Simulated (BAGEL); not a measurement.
# CH3O2Si (SMILES O=CO[SiH2]) at UHF/3-21G (density fitting with qzvpp-jkfit)

What is the vertical doublet–quartet gap of CH3O2Si at UHF/3-21G (density fitting with qzvpp-jkfit)? 

The calculation is run with BAGEL 1.2.2.

2 further runs of the same task are left out: 1 that didn't finish, 1 set aside as unsound or not needed. Runs told in other sessions of the task aren't counted.

## Step 1: The structure to begin with

CH3O2Si: 7 atoms, total charge 0, spin state doublet. SMILES: `O=CO[SiH2]`. The shape is that of a GFN2-xTB optimisation.

Bond lengths: O1–C2 1.200 Å, C2–O3 1.313 Å, O3–Si4 1.653 Å, C2–H5 1.103 Å, Si4–H6 1.448 Å, Si4–H7 1.446 Å. Angles: O1–C2–O3 125.4°, C2–O3–Si4 130.1°, O1–C2–H5 123.9°, O3–C2–H5 110.7°, O3–Si4–H6 100.1°, O3–Si4–H7 114.7°, H6–Si4–H7 121.6°. A long bond or contact: O1–Si4 3.087 Å.

## Step 2: A single-point energy at UHF/3-21G (density fitting with qzvpp-jkfit)

The input, input.json:

```json
{ "bagel" : [

{
  "title" : "molecule",
  "basis" : "3-21g",
  "df_basis" : "qzvpp-jkfit",
  "angstrom" : true,
  "geometry" : [
    { "atom" : "O", "xyz" : [    0.669190,   -1.734920,   -0.024860 ] },
    { "atom" : "C", "xyz" : [    0.938340,   -0.717110,    0.550080 ] },
    { "atom" : "O", "xyz" : [    0.247660,    0.397790,    0.484870 ] },
    { "atom" : "Si", "xyz" : [   -1.169050,    0.729380,   -0.300460 ] },
    { "atom" : "H", "xyz" : [    1.809760,   -0.598360,    1.216200 ] },
    { "atom" : "H", "xyz" : [   -0.978850,    2.136040,   -0.584680 ] },
    { "atom" : "H", "xyz" : [   -1.517050,   -0.212810,   -1.341150 ] }
  ]
},
{
  "title" : "uhf",
  "nopen" : 1
},
{
  "title" : "print",
  "file" : "orbitals.molden",
  "orbitals" : true
}

]}
```

Launch:

```
$ BAGEL_NUM_THREADS=1 BAGEL input.json > input.out
```

Output:

```text
* using 1 threads per process

  ===============================================================
  ===============================================================

  *** Geometry ***

  { "atom" : "O", "xyz" : [      1.264586,     -3.278524,     -0.046979 ] },
  { "atom" : "C", "xyz" : [      1.773206,     -1.355142,      1.039501 ] },
  { "atom" : "O", "xyz" : [      0.468010,      0.751714,      0.916272 ] },
  { "atom" : "Si", "xyz" : [     -2.209184,      1.378328,     -0.567787 ] },
  { "atom" : "H", "xyz" : [      3.419951,     -1.130737,      2.298285 ] },
  { "atom" : "H", "xyz" : [     -1.849758,      4.036531,     -1.104885 ] },
  { "atom" : "H", "xyz" : [     -2.866809,     -0.402153,     -2.534406 ] },

  Number of auxiliary basis functions:      411

  Since a DF basis is specified, we compute 2- and 3-index integrals:
    o Being stored without compression. Storage requirement is 0.007 GB

  Number of basis functions:       46
  Number of electrons      :       39

    * METHOD: MOLECULE                             0.19

  *** Open-shell HF ***

  === Nuclear Repulsion ===
   154.7860994900

      * DIIS with orbital gradients will be used.

  === UHF iteration (3-21g) ===
      0       -475.50422951          0.06090473           0.07
      1       -475.60980489          0.04280688           0.07
      2       -475.64309488          0.02965190           0.07
      3       -475.67288572          0.00235873           0.07
      4       -475.67328950          0.00103923           0.07
      5       -475.67347645          0.00034295           0.07
      6       -475.67350748          0.00006869           0.07
      7       -475.67351073          0.00001942           0.07
      8       -475.67351144          0.00000810           0.07
      9       -475.67351193          0.00000501           0.07
     10       -475.67351228          0.00000324           0.07
     11       -475.67351254          0.00000252           0.07
     12       -475.67351283          0.00000194           0.07
     13       -475.67351299          0.00000168           0.07
     14       -475.67351322          0.00000137           0.07
     15       -475.67351344          0.00000076           0.07
     16       -475.67351351          0.00000038           0.07
     17       -475.67351352          0.00000017           0.07
     18       -475.67351352          0.00000010           0.07
     19       -475.67351352          0.00000007           0.07
     20       -475.67351352          0.00000004           0.07
     21       -475.67351352          0.00000003           0.07
     22       -475.67351352          0.00000002           0.07
     23       -475.67351352          0.00000002           0.07
     24       -475.67351352          0.00000001           0.07
    * SCF iteration converged.

    * S^2 (UHF) is 0.7523

    * Permanent dipole moment:
           (    0.243694,    -0.714578,    -0.146302) a.u.

    * METHOD: UHF                                  1.87

    * METHOD: PRINT                                0.01

  ===============================================================
```

Wall time 2.2 s (1 thread of Arm Neoverse N1, shared host); peak memory 0.082 GiB.

## Step 3: The quartet, same level

The input, hf.json:

```json
{ "bagel": [

{
  "title": "molecule",
  "basis": "3-21g",
  "df_basis": "qzvpp-jkfit",
  "angstrom": true,
  "geometry": [
    { "atom": "O", "xyz": [       0.669190,      -1.734920,      -0.024860 ] },
    { "atom": "C", "xyz": [       0.938340,      -0.717110,       0.550080 ] },
    { "atom": "O", "xyz": [       0.247660,       0.397790,       0.484870 ] },
    { "atom": "Si", "xyz": [      -1.169050,       0.729380,      -0.300460 ] },
    { "atom": "H", "xyz": [       1.809760,      -0.598360,       1.216200 ] },
    { "atom": "H", "xyz": [      -0.978850,       2.136040,      -0.584680 ] },
    { "atom": "H", "xyz": [      -1.517050,      -0.212810,      -1.341150 ] }
  ]
},

{ "title": "uhf", "nopen": 3 },

{ "title": "print", "file": "orbitals.molden", "orbitals": true }

]}
```

Launch:

```
$ BAGEL_NUM_THREADS=1 BAGEL hf.json > hf.out
```

Output:

```text
* using 1 threads per process

  ===============================================================
  ===============================================================

  *** Geometry ***

  { "atom" : "O", "xyz" : [      1.264586,     -3.278524,     -0.046979 ] },
  { "atom" : "C", "xyz" : [      1.773206,     -1.355142,      1.039501 ] },
  { "atom" : "O", "xyz" : [      0.468010,      0.751714,      0.916272 ] },
  { "atom" : "Si", "xyz" : [     -2.209184,      1.378328,     -0.567787 ] },
  { "atom" : "H", "xyz" : [      3.419951,     -1.130737,      2.298285 ] },
  { "atom" : "H", "xyz" : [     -1.849758,      4.036531,     -1.104885 ] },
  { "atom" : "H", "xyz" : [     -2.866809,     -0.402153,     -2.534406 ] },

  Number of auxiliary basis functions:      411

  Since a DF basis is specified, we compute 2- and 3-index integrals:
    o Being stored without compression. Storage requirement is 0.007 GB

  Number of basis functions:       46
  Number of electrons      :       39

    * METHOD: MOLECULE                             0.19

  *** Open-shell HF ***

  === Nuclear Repulsion ===
   154.7860994900

      * DIIS with orbital gradients will be used.

  === UHF iteration (3-21g) ===
      0       -475.01676480          0.06232708           0.07
      1       -474.71122667          0.09661338           0.07
      2       -474.58669955          0.10866511           0.07
      3       -475.45744660          0.01495853           0.07
      4       -475.50229822          0.00556628           0.07
      5       -475.51239910          0.00299006           0.07
      6       -475.51488083          0.00086046           0.07
      7       -475.51535282          0.00046477           0.07
      8       -475.51552486          0.00026731           0.07
      9       -475.51557490          0.00016103           0.07
     10       -475.51558875          0.00011177           0.07
     11       -475.51559710          0.00009270           0.07
     12       -475.51560387          0.00008083           0.07
     13       -475.51560935          0.00006945           0.07
     14       -475.51561421          0.00005625           0.07
     15       -475.51561893          0.00003907           0.07
     16       -475.51562175          0.00002627           0.07
     17       -475.51562302          0.00001793           0.07
     18       -475.51562327          0.00001329           0.07
     19       -475.51562334          0.00001022           0.07
     20       -475.51562337          0.00000728           0.07
     21       -475.51562340          0.00000589           0.07
     22       -475.51562343          0.00000501           0.07
     23       -475.51562345          0.00000432           0.07
     24       -475.51562347          0.00000366           0.07
     25       -475.51562348          0.00000312           0.07
     26       -475.51562350          0.00000224           0.07
     27       -475.51562350          0.00000154           0.07
     28       -475.51562351          0.00000121           0.07
     29       -475.51562351          0.00000090           0.07
     30       -475.51562351          0.00000051           0.06
     31       -475.51562351          0.00000037           0.07
     32       -475.51562351          0.00000027           0.06
     33       -475.51562351          0.00000024           0.07
     34       -475.51562351          0.00000020           0.06
     35       -475.51562351          0.00000015           0.06
     36       -475.51562351          0.00000011           0.06
     37       -475.51562351          0.00000008           0.07
     38       -475.51562351          0.00000006           0.07
     39       -475.51562351          0.00000004           0.07
     40       -475.51562351          0.00000003           0.07
     41       -475.51562351          0.00000002           0.07
     42       -475.51562351          0.00000001           0.07
     43       -475.51562351          0.00000001           0.07
     44       -475.51562351          0.00000001           0.07
     45       -475.51562351          0.00000001           0.07
    * SCF iteration converged.

    * S^2 (UHF) is 3.7628

    * Permanent dipole moment:
           (    0.270019,    -0.119007,     0.104699) a.u.

    * METHOD: UHF                                  3.20

    * METHOD: PRINT                                0.01

  ===============================================================
```

Run time: 3.6 s. Hardware: 1 thread of Arm Neoverse N1, shared host; peak memory 0.082 GiB.

## Step 4: What came out

Level: UHF/3-21G (density fitting with qzvpp-jkfit).

```
                                        quantity          value
                           doublet: total energy  -475.67351 Eh
                          doublet: dipole moment         1.95 D
                                   doublet: ⟨S²⟩          0.752
                           quartet: total energy  -475.51562 Eh
                          quartet: dipole moment         0.80 D
                                   quartet: ⟨S²⟩          3.763
vertical energy of the quartet above the doublet       4.296 eV
```

In words: At this shape the quartet lies 4.30 eV (415 kJ/mol) above the doublet.
